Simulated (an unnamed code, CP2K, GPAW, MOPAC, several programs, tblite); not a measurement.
What each method gives for Sr₂SeS (ordering on rocksalt)

Sr₂SeS, ordered on the rocksalt lattice (P4/mmm) with 4 atoms a cell, relaxed with r2SCAN in the unnamed code, was computed with several methods. It is tetragonal, P4/mmm (No. 123); a = 4.358 Å, c = 6.163 Å in the conventional setting, 29.26 Å³ an atom. S has 6 Sr at 3.08 Å; Sr has 4 Se at 3.08 Å and 2 S at 3.08 Å; Se has 6 Sr at 3.08 Å; Sr has 4 S at 3.08 Å and 2 Se at 3.08 Å. (Calculated; spin-unpolarised; the phase may be known or hypothetical.)

```cif
data_structure
_symmetry_space_group_name_H-M 'P 1'
_symmetry_Int_Tables_number 1
_cell_length_a 4.3576
_cell_length_b 4.3576
_cell_length_c 6.1629
_cell_angle_alpha 90.000
_cell_angle_beta 90.000
_cell_angle_gamma 90.000
_cell_volume 117.02
loop_
_atom_site_label
_atom_site_type_symbol
_atom_site_fract_x
_atom_site_fract_y
_atom_site_fract_z
_atom_site_occupancy
S1 S 0.00000 0.00000 0.00000 1
Sr1 Sr 0.00000 0.00000 0.50000 1
Se1 Se 0.50000 0.50000 0.50000 1
Sr2 Sr 0.50000 0.50000 0.00000 1
```

Gaps and times are for a single point on this cell; volume and bulk modulus come from each method's own relaxation or energy curve at fixed shape, which is too stiff where a cell has free coordinates or axes. Times are rough, from shared hosts (Arm Neoverse V2), and each method has its own mesh and cell size. A dagger marks a closed or tiny gap in a crystal that DFT finds insulating: a failure of the method or a wrong SCF state. A double dagger marks a value from a curve with shape and coordinates held. PM7 (MOPAC) and PM6 (MOPAC) and GFN1-xTB (tblite): levels, charges or heat of formation failed a check of plausibility, so no values are given. PM6 (MOPAC), PM7 (MOPAC), GFN1-xTB (tblite), GFN2-xTB (tblite) treat a cluster of cells at its zone centre, which samples few k points: where these miss a band edge, the gap comes out too large for that reason alone. Gaps from k meshes are read at a limited set of points (mesh, symmetry points, PBE's band edges), so each method's own least gap may be somewhat smaller. xTB and the PM methods were fitted mostly to molecules, and can miss a solid's gap by electronvolts. Minimal bases can be far off for gaps. GLLB-SC's gap includes the derivative discontinuity. d marks a direct gap, i an indirect one (no mark: not told apart), a dash a value that wasn't computed or didn't pass its checks.

```csv
method,kind,gap (eV),own volume (Å³/atom),bulk modulus (GPa),atoms computed,processor time
light PBE (260 eV and a coarse mesh),light plane-wave,2.28 i,–,–,4,1.1 s
PM7 (MOPAC),semi-empirical,–,–,–,32,–
PM6 (MOPAC),semi-empirical,–,–,–,32,–
GFN1-xTB (tblite),tight binding,–,–,–,32,–
GFN2-xTB (tblite),tight binding,0.04†,31.80‡,10‡,32,–
PBE,semilocal,2.35 d,29.54,45‡,4,6.1 s
PBE/SZV (CP2K),small basis,0.39 d,–,–,4,–
PBE/DZVP (CP2K),small basis,2.73 d,29.70‡,45‡,4,–
r2SCAN,semilocal,2.78 d,29.26,48‡,4,14 s
GLLB-SC (GPAW),model potential,4.67,–,–,4,–
PBE/single zeta (GPAW),small basis,2.48 d,–,–,4,–
```

Against r2SCAN (2.78 eV) and with closed or daggered gaps left aside, the nearest gap at the points sampled is that of PBE/DZVP (CP2K) (-0.05 eV) and the farthest that of PBE/SZV (CP2K) (-2.39 eV). r2SCAN is only a yardstick of convenience: semilocal gaps usually lie below measured ones, which GLLB-SC and hybrids aim to mend.

Volumes against r2SCAN's: PBE +1.0 %.

Spin-orbit coupling is left out.
